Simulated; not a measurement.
# Cs2N3: one candidate structure

Where does Cs2N3 go from the start given, A-type sesquioxide type (P-3m1, No. 164)?

Program: an electronic-structure code. Level of theory: DFT PBE, scalar-relativistic, plane waves, PAW. These are calculated values, not measurements.

2 further runs of the same task are left out: 1 that didn't finish, 1 set aside as unsound or not needed.

## 1. The system as given

It takes space group P-3m1 (No. 164, trigonal). The conventional cell has a = 4.333 Å, b = 4.333 Å, c = 6.741 Å, α = 90.00°, β = 90.00°, γ = 120.00°. Cs (site symmetry 3m) is surrounded by 7 N at 2.61 to 3.00 Å. N (site symmetry -3m) is surrounded by 6 Cs at 3.00 Å. N (site symmetry 3m) is surrounded by 4 Cs at 2.61 to 2.70 Å.

As a file:

```
Cs N
1.0
     4.33259    0.00000    0.00000
    -2.16629    3.75213    0.00000
     0.00000    0.00000    6.74080
Cs N
2 3
Cartesian
  0.0000 2.5014 1.6515
  2.1663 1.2507 5.0893
  0.0000 0.0000 0.0000
  0.0000 2.5014 4.3478
  2.1663 1.2507 2.3930
```

## 2. Probe: one point at the start

Contents of input.yaml:

```yaml
crystal:
  lattice:
    - [4.3325891617, 0.0, 0.0]
    - [-2.1662945809, 3.7521322782, 0.0]
    - [0.0, 0.0, 6.7408049648]
  atoms:
    - { symbol: Cs, position: [0.3333333333, 0.6666666667, 0.245] }
    - { symbol: Cs, position: [0.6666666667, 0.3333333333, 0.755] }
    - { symbol: "N", position: [0.0, 0.0, 0.0] }
    - { symbol: "N", position: [0.3333333333, 0.6666666667, 0.645] }
    - { symbol: "N", position: [0.6666666667, 0.3333333333, 0.355] }
basis:
  ecutwfc: 420
kpoints:
  mp_grid: { grid: [6, 6, 4] }
hamiltonian:
  xc: pbe
scf:
  occupations: { method: gaussian, width: 0.1 }
  lower_state_search: "off"
output:
  forces: true
  stress: true
  eigenvalues: true
```

Run with:

```sh
$ dft run input.yaml --threads 1 --pin off --max-ram 2560MiB --backend cpu --events-out ev --progress --plain --runs-dir out
```

What it wrote, cut to the lines that bear on the results:

```text
[...]
SCF converged after 9 iterations
Free energy (F): -12479.581120 eV
[...]
E sigma→0 (E₀):  -12479.559042 eV
Entropy (-TS):   -0.044157 eV (-8.831 meV/atom)
Fermi energy:    5.233505 eV
[...]
--- Forces (eV/Å), atoms counted from 1 ---
  atom   1  Cs    -0.00000000     0.00000000    -1.28918006
  atom   2  Cs     0.00000000    -0.00000000     1.28918006
  atom   3  N      0.00000000     0.00000000     0.00000000
  atom   4  N      0.00000000    -0.00000000     0.02099097
  atom   5  N     -0.00000000     0.00000000    -0.02099097
[...]
--- Stress (GPa, compression-positive) ---
        0.523834       0.000000       0.000000
        0.000000       0.523834       0.000000
       -0.000000       0.000000       3.822480
  P = ⅓ Tr σ = 1.6234 GPa (16.234 kbar)
--- Band table (eV; the first three rows and the last of 24) ---
  k-point 0: bands = ["-14.8988", "-14.5722", "-7.1380", "-6.5271", "-6.4754", "-1.5403", "-1.5403", "-1.2669", "-1.2314", "-1.2314", "-0.9652", "3.9970", "3.9970", "4.3698", "4.4816", "4.4816", "4.6172", "5.4027", "5.4027", "5.6551", "11.3200", "12.2768"]
[...]
```

Wall time 3.9 s (1 thread of Intel Xeon Platinum 8259CL at 2.50GHz (Skylake/Cascade Lake), shared host); peak memory 0.4 GiB.

From the probe: pressure 1.6 GPa, largest force 1.29 eV/Å, gap on this mesh none (metal). With stress or forces this large, a rough relaxation on a coarse mesh goes ahead of the careful one.

## 3. Coarse relaxation

Contents of input.yaml:

```yaml
crystal:
  lattice:
    - [4.3325891617, 0.0, 0.0]
    - [-2.1662945809, 3.7521322782, 0.0]
    - [0.0, 0.0, 6.7408049648]
  atoms:
    - { symbol: Cs, position: [0.3333333333, 0.6666666667, 0.245], spin: 0.24 }
    - { symbol: Cs, position: [0.6666666667, 0.3333333333, 0.755], spin: 0.24 }
    - { symbol: "N", position: [0.0, 0.0, 0.0], spin: 2.33 }
    - { symbol: "N", position: [0.3333333333, 0.6666666667, 0.645], spin: 2.09 }
    - { symbol: "N", position: [0.6666666667, 0.3333333333, 0.355], spin: 2.09 }
basis:
  ecutwfc: 420
kpoints:
  mp_grid: { grid: [6, 6, 4] }
hamiltonian:
  xc: pbe
scf:
  occupations: { method: gaussian, width: 0.1 }
  lower_state_search: "off"
output:
  forces: true
  stress: true
  eigenvalues: true
  populations: true
magnetization:
  spin_polarized: true
relax:
  adjacent_minimum: "off"
  f_tol: 0.04
  max_steps: 70
  cell: { stress_tol: 0.4 }
```

Run with:

```sh
$ dft run input.yaml --threads 1 --pin off --max-ram 2560MiB --backend cpu --events-out ev --progress --plain --runs-dir out
```

What it wrote:

```text
Warning: RAYON_NUM_THREADS=1 ignored (pool sized by the plan → 1); use --threads N
Engine: dft, x86_64-unknown-linux-gnu
Pseudopotentials: kind: paw
Pseudopotential: Cs, paw, valence charge 9, recommended cutoff 420 eV (normal), Cs.paw
Pseudopotential: N, paw, valence charge 5, recommended cutoff 420 eV (normal), N.paw
Functional definition: PBE
  parameter kappa = 0.804
  parameter beta = 0.06672455060314922
  exchange = pbe_x(kappa = kappa, mu = beta*pi^2/3)
  correlation = pbe_c(beta = beta)
Crystal: 5 atoms, lattice volume = 109.582 Å³
Basis set: ecut = 420 eV, 2189 PW (Γ), exchange–correlation on 60×60×96 points (8 copies of the dense FFT grid, shifted against one another)
Bands: 25, of which v1, the nominal top of the filled ones, is band 17 counted from 1 (16 counted from 0)
Symmetry: 12 space group operations
Space group: P-3m1 (ITA 164), of the structure as read, at distance tolerance 4.8e-5 Å
Magnetic group: BNS 164.85 (UNI 1315), of the structure as read, at distance tolerance 4.8e-5 Å
k-points: 24 of 144
Non-local potential: Cs, projectors of the file, l = 0: 3, l = 1: 2, l = 2: 2, l = 3: 2
Non-local potential: N, projectors of the file, l = 0: 2, l = 1: 2, l = 2: 1
PAW form: soft (Blöchl's): semilocal exchange-correlation on the pseudo side does not see the compensation charge
PAW one-centre angular grid: Cs, 194 points (default); XC on 64 Gauss nodes
PAW one-centre angular grid: N, 110 points (default); XC on 64 Gauss nodes
Initial density: superposition of atomic densities (chi_scale 0.1, normalization cell, long waves kept (reshape's long-wave potential 0.02 eV rms))
Starting moments: Σ|m| = 6.99 μB on 5 of 5 sites
Initial wavefunctions: pseudopotential atomic-orbital guess
Functional: x = pbe(κ = 0.804, μ = 0.2195149727645171), c = pbe(β = 0.06672455060314922)
SCF iter   1: F=—  HF=-12481.844446 eV  |F-HF|=—  |Δ(HF+E_count)|=         —  Δρ=1.76e-2 (↑1.48e-2 ↓1.76e-2)  dr2=1.75e0  dr2_m=1.82e-2  M=7.000 μB ∫|m|=7.004 μB  β_m=1.00  ethr=3.10e-3  ⟨swp⟩=8.1  Hψ=6435  notcnv=0
preconditioner: auto → Kerker (q_TF=auto, 2.234 Å⁻¹)  [metal: Δε(μ)=0.015 eV  Ē_g=10.637 eV  σ=0.100 eV  W_gap=0.09  n_scr=22 (ndim 8)  ℏωp=19.1 eV  f_vac=0.000  D(μ)=4.89/eV (n_scr^D=36)]
spin=Collinear: Kerker preconditioning applied to the charge; magnetization (m = ρ↑ − ρ↓) channel mixes plain (no charge-response kernel on spin).
SCF iter   2: F=—  HF=-12481.576394 eV  |F-HF|=—  |Δ(HF+E_count)|=   2.68e-1  Δρ=9.47e-3 (↑9.24e-3 ↓9.47e-3)  dr2=6.86e-1  dr2_m=6.63e-3  M=7.000 μB ∫|m|=7.005 μB  β_m=0.30  ethr=3.10e-3  ⟨swp⟩=2.0  Hψ=1823  notcnv=0  defer=136
SCF iter   3: F=—  HF=-12481.455332 eV  |F-HF|=—  |Δ(HF+E_count)|=   1.21e-1  Δρ=9.58e-3 (↑5.88e-3 ↓9.58e-3)  dr2=3.55e-1  dr2_m=3.22e-2  M=7.000 μB ∫|m|=7.005 μB  β_m=0.30  ethr=2.08e-3  ⟨swp⟩=2.0  Hψ=1603  notcnv=0  defer=136
SCF iter   4: F=—  HF=-12481.618001 eV  |F-HF|=—  |Δ(HF+E_count)|=   1.63e-1  Δρ=1.76e-2 (↑1.02e-2 ↓1.76e-2)  dr2=1.41e0  dr2_m=2.07e-2  M=7.000 μB ∫|m|=7.005 μB  β_m=0.30  ethr=1.07e-3  ⟨swp⟩=2.4  Hψ=2491  notcnv=0  defer=132
SCF iter   5: F=—  HF=-12481.446176 eV  |F-HF|=—  |Δ(HF+E_count)|=   1.72e-1  Δρ=5.77e-3 (↑5.77e-3 ↓5.05e-3)  dr2=1.91e-1  dr2_m=5.20e-3  M=7.000 μB ∫|m|=7.005 μB  β_m=1.00  ethr=1.07e-3  ⟨swp⟩=2.0  Hψ=1913  notcnv=0  defer=132
SCF iter   6: F=—  HF=-12481.441976 eV  |F-HF|=—  |Δ(HF+E_count)|=   4.20e-3  Δρ=9.02e-3 (↑2.08e-3 ↓9.02e-3)  dr2=1.69e-1  dr2_m=2.72e-2  M=7.000 μB ∫|m|=7.005 μB  β_m=0.30  ethr=5.79e-4  ⟨swp⟩=2.6  Hψ=2015  notcnv=0  defer=132
SCF iter   7: F=—  HF=-12481.449336 eV  |F-HF|=—  |Δ(HF+E_count)|=   7.36e-3  Δρ=6.64e-3 (↑1.11e-3 ↓6.64e-3)  dr2=1.16e-1  dr2_m=1.29e-2  M=7.000 μB ∫|m|=7.005 μB  β_m=0.30  ethr=5.13e-4  ⟨swp⟩=1.0  Hψ=1164  notcnv=0  defer=132
SCF iter   8: F=—  HF=-12481.451126 eV  |F-HF|=—  |Δ(HF+E_count)|=   1.79e-3  Δρ=2.97e-3 (↑1.59e-3 ↓2.97e-3)  dr2=2.64e-2  dr2_m=2.66e-3  M=7.000 μB ∫|m|=7.005 μB  β_m=0.30  ethr=3.51e-4  ⟨swp⟩=1.6  Hψ=1135  notcnv=0  defer=132
SCF iter   9: F=—  HF=-12481.450105 eV  |F-HF|=—  |Δ(HF+E_count)|=   1.02e-3  Δρ=9.46e-4 (↑8.55e-4 ↓9.46e-4)  dr2=1.40e-3  dr2_m=5.97e-4  M=7.000 μB ∫|m|=7.005 μB  β_m=1.00  ethr=8.00e-5  ⟨swp⟩=1.0  Hψ=1185  notcnv=0  defer=132
SCF iter  10: F=—  HF=-12481.451483 eV  |F-HF|=—  |Δ(HF+E_count)|=   1.38e-3  Δρ=1.15e-3 (↑4.29e-4 ↓1.15e-3)  dr2=4.59e-3  dr2_m=2.40e-4  M=7.000 μB ∫|m|=7.005 μB  β_m=0.30  ethr=4.23e-6  ⟨swp⟩=2.0  Hψ=1867  notcnv=0  defer=132
SCF iter  11: F=—  HF=-12481.451426 eV  |F-HF|=—  |Δ(HF+E_count)|=   5.74e-5  Δρ=4.93e-4 (↑2.75e-4 ↓4.93e-4)  dr2=6.22e-5  dr2_m=1.29e-4  M=7.000 μB ∫|m|=7.005 μB  β_m=0.30  ethr=4.23e-6  ⟨swp⟩=2.0  Hψ=1310  notcnv=0  defer=132
SCF iter  12: F=—  HF=-12481.451578 eV  |F-HF|=—  |Δ(HF+E_count)|=   1.52e-4  Δρ=4.04e-4 (↑2.56e-4 ↓4.04e-4)  dr2=1.60e-4  dr2_m=8.71e-5  M=7.000 μB ∫|m|=7.005 μB  β_m=0.30  ethr=1.88e-7  ⟨swp⟩=2.4  Hψ=1848  notcnv=0  defer=132
Mixer restart at iter 12: flushing history
spin-set hold released at iteration 12 (site moments contracting): the magnetisation degrees of freedom join the quasi-Newton model from the next iteration; the mixer history was flushed
SCF iter  13: F=—  HF=-12481.451659 eV  |F-HF|=—  |Δ(HF+E_count)|=   8.07e-5  Δρ=3.93e-4 (↑1.77e-4 ↓3.93e-4)  dr2=3.80e-5  dr2_m=7.75e-5  M=7.000 μB ∫|m|=7.005 μB  β_m=0.57  ethr=1.88e-7  ⟨swp⟩=2.5  Hψ=1610  notcnv=0  defer=132
SCF iter  14: F=—  HF=-12481.451761 eV  |F-HF|=—  |Δ(HF+E_count)|=   1.02e-4  Δρ=3.26e-4 (↑1.05e-4 ↓3.26e-4)  dr2=3.76e-5  dr2_m=4.22e-5  M=7.000 μB ∫|m|=7.005 μB  β_m=0.79  ethr=1.15e-7  ⟨swp⟩=2.0  Hψ=1771  notcnv=0  defer=132
SCF iter  15: F=—  HF=-12481.451871 eV  |F-HF|=—  |Δ(HF+E_count)|=   1.10e-4  Δρ=2.01e-4 (↑3.04e-5 ↓2.01e-4)  dr2=3.03e-5  dr2_m=1.12e-5  M=7.000 μB ∫|m|=7.005 μB  β_m=0.89  ethr=1.14e-7  ⟨swp⟩=2.0  Hψ=1807  notcnv=0  defer=132
SCF iter  16: F=—  HF=-12481.451907 eV  |F-HF|=—  |Δ(HF+E_count)|=   3.62e-5  Δρ=9.98e-5 (↑2.67e-5 ↓9.98e-5)  dr2=2.67e-5  dr2_m=2.52e-6  M=7.000 μB ∫|m|=7.004 μB  β_m=0.95  ethr=9.18e-8  ⟨swp⟩=2.0  Hψ=1848  notcnv=0  defer=132
SCF iter  17: F=—  HF=-12481.451906 eV  |F-HF|=—  |Δ(HF+E_count)|=   5.25e-7  Δρ=2.22e-5 (↑2.03e-5 ↓2.22e-5)  dr2=2.61e-6  dr2_m=9.96e-8  M=7.000 μB ∫|m|=7.004 μB  β_m=0.97  ethr=8.10e-8  ⟨swp⟩=2.2  Hψ=1641  notcnv=0  defer=132
SCF iter  18: F=—  HF=-12481.451907 eV  |F-HF|=—  |Δ(HF+E_count)|=   6.93e-7  Δρ=2.38e-5 (↑5.23e-6 ↓2.38e-5)  dr2=1.88e-6  dr2_m=1.45e-7  M=7.000 μB ∫|m|=7.004 μB  β_m=0.98  ethr=7.91e-9  ⟨swp⟩=2.1  Hψ=1739  notcnv=0  defer=132
SCF iter  19: F=—  HF=-12481.451907 eV  |F-HF|=—  |Δ(HF+E_count)|=   2.36e-7  Δρ=1.81e-5 (↑5.35e-6 ↓1.81e-5)  dr2=1.24e-6  dr2_m=5.48e-8  M=7.000 μB ∫|m|=7.004 μB  β_m=0.76  ethr=5.68e-9  ⟨swp⟩=1.2  Hψ=1080  notcnv=0  defer=132
SCF iter  20: F=-12481.451907 eV  HF=-12481.451907 eV  |F-HF|=3.19e-8  |Δ(HF+E_count)|=   1.22e-8  Δρ=3.26e-6 (↑1.44e-6 ↓3.26e-6)  dr2=5.56e-8  dr2_m=1.54e-9  M=7.000 μB ∫|m|=7.004 μB  ethr=3.03e-10  ⟨swp⟩=9.2  Hψ=5814  notcnv=0
SCF 1 converged in 20 iterations: F = -12481.451907 eV  dr2 = 5.56e-8
relax step   1: F+E_penalty+E_count = -12481.45190723 eV  Δ(F+E_penalty+E_count) = +0.000e0 eV  max|allowed force component| = 1.301e0 eV/Å  Δτ_max = 0.0000 Å  P = +12.121 GPa  Ω = 109.582 Å³  (20 SCF iters, dr2 threshold 1.00e-7 eV, accepted)
[... from here on, the SCF cycles and remarks between the steps are left out ...]
relax step   2: F+E_penalty+E_count = -12482.47246880 eV  Δ(F+E_penalty+E_count) = -1.021e0 eV  max|allowed force component| = 3.531e-1 eV/Å  Δτ_max = 0.1550 Å  P = +5.103 GPa  Ω = 124.503 Å³  energy of the carried Pulay correction = -2.122e-2 eV  (11 SCF iters, dr2 threshold 5.00e-7 eV, accepted)
relax step   3: F+E_penalty+E_count = -12482.72184622 eV  Δ(F+E_penalty+E_count) = -2.494e-1 eV  max|allowed force component| = 3.806e-1 eV/Å  Δτ_max = 0.0796 Å  P = +1.268 GPa  Ω = 141.753 Å³  energy of the carried Pulay correction = -4.264e-2 eV  (12 SCF iters, dr2 threshold 5.00e-7 eV, accepted)
relax step   4: F+E_penalty+E_count = -12482.79371897 eV  Δ(F+E_penalty+E_count) = -7.187e-2 eV  max|allowed force component| = 1.295e-1 eV/Å  Δτ_max = 0.0871 Å  P = +0.205 GPa  Ω = 145.479 Å³  energy of the carried Pulay correction = -4.689e-2 eV  (10 SCF iters, dr2 threshold 5.00e-7 eV, accepted)
relax step   5: F+E_penalty+E_count = -12482.81985265 eV  Δ(F+E_penalty+E_count) = -2.613e-2 eV  max|allowed force component| = 4.562e-2 eV/Å  Δτ_max = 0.1013 Å  P = -0.115 GPa  Ω = 145.443 Å³  energy of the carried Pulay correction = -4.685e-2 eV  (12 SCF iters, dr2 threshold 5.00e-7 eV, accepted)
relax step   6: F+E_penalty+E_count = -12482.82643368 eV  Δ(F+E_penalty+E_count) = -6.581e-3 eV  max|allowed force component| = 8.727e-2 eV/Å  Δτ_max = 0.1613 Å  P = -0.392 GPa  Ω = 144.402 Å³  energy of the carried Pulay correction = -4.568e-2 eV  (10 SCF iters, dr2 threshold 1.30e-7 eV, accepted)
relax step   7: F+E_penalty+E_count = -12482.83435787 eV  Δ(F+E_penalty+E_count) = -7.924e-3 eV  max|allowed force component| = 3.084e-2 eV/Å  Δτ_max = 0.0764 Å  P = -0.061 GPa  Ω = 143.449 Å³  energy of the carried Pulay correction = -4.459e-2 eV  (10 SCF iters, dr2 threshold 5.00e-7 eV, accepted)
relax step   8: F+E_penalty+E_count = -12482.83593874 eV  Δ(F+E_penalty+E_count) = -1.581e-3 eV  max|allowed force component| = 6.586e-3 eV/Å  Δτ_max = 0.0618 Å  P = +0.012 GPa  Ω = 143.206 Å³  energy of the carried Pulay correction = -4.431e-2 eV  (12 SCF iters, accepted)
relax step   9: F+E_penalty+E_count = -12483.05641783 eV  Δ(F+E_penalty+E_count) = -2.205e-1 eV  max|allowed force component| = 3.271e-3 eV/Å  Δτ_max = 0.0000 Å  P = +1.596 GPa  Ω = 143.206 Å³  stress off target by 2.12e0 GPa  SCF on the basis re-selected at this cell (its energy is not comparable with the rows above)  (11 SCF iters)
relax step  10: F+E_penalty+E_count = -12483.12757813 eV  Δ(F+E_penalty+E_count) = -7.116e-2 eV  max|allowed force component| = 4.548e-2 eV/Å  Δτ_max = 0.0730 Å  P = +0.370 GPa  Ω = 153.901 Å³  energy of the carried Pulay correction = -1.648e-2 eV  (11 SCF iters, dr2 threshold 5.00e-7 eV, accepted)
relax step  11: F+E_penalty+E_count = -12483.12789168 eV  Δ(F+E_penalty+E_count) = -3.135e-4 eV  max|allowed force component| = 2.106e-2 eV/Å  Δτ_max = 0.0744 Å  P = -0.141 GPa  Ω = 159.219 Å³  energy of the carried Pulay correction = -2.819e-2 eV  (13 SCF iters, dr2 threshold 5.00e-7 eV, accepted)
relax step  12: F+E_penalty+E_count = -12483.16547253 eV  Δ(F+E_penalty+E_count) = -3.758e-2 eV  max|allowed force component| = 2.035e-2 eV/Å  Δτ_max = 0.0000 Å  P = -0.084 GPa  Ω = 159.219 Å³  stress off target by 2.54e-1 GPa  SCF on the basis re-selected at this cell (its energy is not comparable with the rows above)  (12 SCF iters)
basis re-selected at this cell: Δ(F+E_penalty+E_count) = -3.758e-2 eV, ΔP = +0.058 GPa vs the last step (what re-selecting the basis moved, of the pressure what is left beyond the Pulay correction that the steps carried, after the strain that the cell walked since its last selection, with what the two solves' SCF thresholds leave and, on support functions, any second-order correction that the steps lacked; it is no measure of the basis error at this ecutwfc). This SCF's stress stands 2.54e-1 GPa from its target on what of the cell is left free (relax.cell.stress_tol is 4.00e-1 GPa) and its largest allowed force component is 2.03e-2 eV/Å (relax.f_tol is 4.00e-2 eV/Å): within both
SCF converged after 12 iterations
Magnetization: 7.0000 μB (20.0000 up, 13.0000 down)
Absolute magnetization: 7.0151 μB (∫|ρ↑−ρ↓|, with the PAW one-centre terms)
Spin contamination: 0.0516 ħ² per cell (⟨S²⟩ above its minimum at these occupations)
Per-site moments (μB) at R_I (Å): [(0.07181917362056581, 1.269291920376464), (0.07181917362056647, 1.269291920376464), (2.256680347717005, 1.3910729858137076), (2.1225078733269327, 1.269291920376464), (2.122507873326932, 1.269291920376464)]
Free energy (F): -12483.165473 eV
Harris-Foulkes:  -12483.165473 eV  (|F-HF|=1.25e-9)
Internal energy: -12483.137595 eV  (E = F + TS)
E sigma→0 (E₀):  -12483.151534 eV
Entropy (-TS):   -0.027878 eV (-5.576 meV/atom)
Fermi energy:    3.184293 eV
--- Per-component energies (eV) ---
  E_band       = -167.756022
  E_kinetic    = 650.719295
  E_local      = -1278.764619  (includes V_loc(G=0)·N_el)
  E_nonlocal   = 204.358155
  E_hartree    = 411.853633
  E_xc         = -521.095283
  E_vxc        = -471.023918  (∫ρ·V_xc dr)
  E_paw        = -10512.935150  (= ΣΔE_a)
  E_vpaw       = -96.753517  (= ΣTr[D̂ρ^β])
  E_aug_tail   = 0.000247  (compensation charges beyond the density's cutoff)
  E_ewald      = -1437.273873
  E_smearing   = -0.027878  (= −TS)
  E_closure    = -0.000000  (closes the sum)
  Σ components = -12483.165473   (vs F -12483.165473, Δ=0.00e0)
--- Forces (eV/Å), atoms counted from 1 ---
  atom   1  Cs    -0.00000000    -0.00000000     0.02034905
  atom   2  Cs     0.00000000     0.00000000    -0.02034905
  atom   3  N      0.00000000     0.00000000     0.00000000
  atom   4  N     -0.00000000    -0.00000000     0.01415232
  atom   5  N      0.00000000     0.00000000    -0.01415232
  max |Σ_I F_I| component: 6.94e-18 eV/Å
--- Stress (GPa, compression-positive) ---
        0.001534       0.000000      -0.000000
        0.000000       0.001534      -0.000000
       -0.000000      -0.000000      -0.254134
  P = ⅓ Tr σ = -0.0837 GPa (-0.837 kbar)
--- Band table (eV; the first three rows and the last of 48) ---
  k-point 0 ↑: bands = ["-17.9164", "-17.7873", "-10.6830", "-10.6245", "-10.4662", "-5.0958", "-4.8419", "-4.8419", "-4.5971", "-4.5971", "-4.4328", "0.2722", "0.2722", "0.6417", "0.7471", "0.7471", "1.1737", "1.1916", "1.2957", "1.2957", "6.5754", "8.2578", "8.2578", "9.2933", "9.6673"]
  k-point 1 ↑: bands = ["-17.9038", "-17.7992", "-10.6980", "-10.6542", "-10.4463", "-4.9507", "-4.8134", "-4.8134", "-4.6249", "-4.6249", "-4.4299", "0.2450", "0.2450", "0.5773", "0.7414", "0.7414", "0.9554", "1.0678", "1.3132", "1.3132", "6.9783", "8.4239", "8.4239", "9.0893", "10.0791"]
  k-point 2 ↑: bands = ["-17.8873", "-17.8151", "-10.7134", "-10.6780", "-10.4317", "-4.7714", "-4.7714", "-4.7547", "-4.6662", "-4.6662", "-4.4743", "0.2194", "0.2194", "0.4730", "0.7339", "0.7339", "0.8465", "0.8902", "1.3305", "1.3305", "7.5884", "8.4807", "8.5975", "8.5975", "10.1742"]
  k-point 23 ↓: bands = ["-17.7740", "-17.7740", "-7.7700", "-7.7700", "-7.3616", "-4.6669", "-4.6227", "-4.5238", "-4.5238", "-4.3028", "-4.3028", "2.7066", "2.7066", "3.3876", "3.3876", "3.5109", "4.1105", "4.1484", "4.2205", "4.2205", "8.2204", "8.8732", "9.4843", "9.8002", "9.8002"]
--- Relaxed structure (10 steps of the walk, 10 accepted, 2 SCFs on fresh bases) ---
  F+E_penalty+E_count = -12483.16547253 eV   max|allowed force component| = 2.035e-2 eV/Å   (the final SCF, on the basis selected at the relaxed cell)
  cell:  # Å, volume = 159.2190 Å³
    - [5.277676677103305, 3.516465354688377e-11, 8.219944987795646e-17]
    - [-2.6388383385821057, 4.570602075314522, -5.479963325183043e-17]
    - [1.2788899181568464e-16, -2.4612247949255632e-17, 6.600526835966111]
  atoms:
    - { symbol: Cs, position: [0.3333333333333333, 0.6666666666666666, 0.21890860774561186] }
    - { symbol: Cs, position: [0.6666666666666666, 0.3333333333333333, 0.7810913922543881] }
    - { symbol: N, position: [-8.929586056938094e-35, 2.1258738396328424e-34, 8.235092325194556e-19] }
    - { symbol: N, position: [0.3333333333333333, 0.6666666666666666, 0.7161490062578632] }
    - { symbol: N, position: [0.6666666666666666, 0.3333333333333333, 0.2838509937421371] }
--- Löwdin populations: 5 sites ---
  site symbol       q [e]    m [muB]
     0     Cs      8.1638     0.0174
     1     Cs      8.1638     0.0174
     2      N      5.4598     2.3854
     3      N      5.5183     2.3067
     4      N      5.5183     2.3067
  spilling = 0.005331 (of n_electrons = 33.000000)
```

Wall time 2.2 min (1 thread of Intel Xeon Platinum 8259CL at 2.50GHz (Skylake/Cascade Lake), shared host); peak memory 0.57 GiB.

Step by step:

```csv
step,E - E(step 1) (eV/cell),largest force component (eV/Å),pressure (GPa),volume (Å³)
1,0.0000,1.3006,12.12,109.58
2,-1.0206,0.3531,5.10,124.50
3,-1.2699,0.3806,1.27,141.75
4,-1.3418,0.1295,0.20,145.48
5,-1.3679,0.0456,-0.11,145.44
6,-1.3745,0.0873,-0.39,144.40
7,-1.3825,0.0308,-0.06,143.45
8,-1.3840,0.0066,0.01,143.21
9,-1.6045,0.0033,1.60,143.21
10,-1.6757,0.0455,0.37,153.90
11,-1.6760,0.0211,-0.14,159.22
12,-1.7136,0.0203,-0.08,159.22
```

Step 1 is the start. Steps 9, 12 each repeat the geometry before them on a plane-wave basis chosen anew, so the energy can jump there without any move.

|  | before | after | change |
| --- | --- | --- | --- |
| a (Å) | 4.333 | 5.278 | +21.8 % |
| b (Å) | 4.333 | 5.278 | +21.8 % |
| c (Å) | 6.741 | 6.601 | -2.1 % |
| volume (Å³/atom) | 21.92 | 31.84 | +45.3 % |
| shortest distance (Å) | 2.609 | 3.077 | +17.9 % |
| space group (0.01 Å) | P-3m1 | P-3m1 | same |

Forces and stress were held to the start's 12 operations: a distortion of lower symmetry was not tested.

Site by site:

```csv
atom,moment in the atom's sphere (μB),Löwdin electrons
Cs1,0.07,8.16
Cs2,0.07,8.16
N3,2.26,5.46
N4,2.12,5.52
N5,2.12,5.52
```

The Löwdin counts miss 0.18 of the 33 electrons, which the atomic orbitals do not span, so they are no charges.

(Part 1 of 2 ends here.)
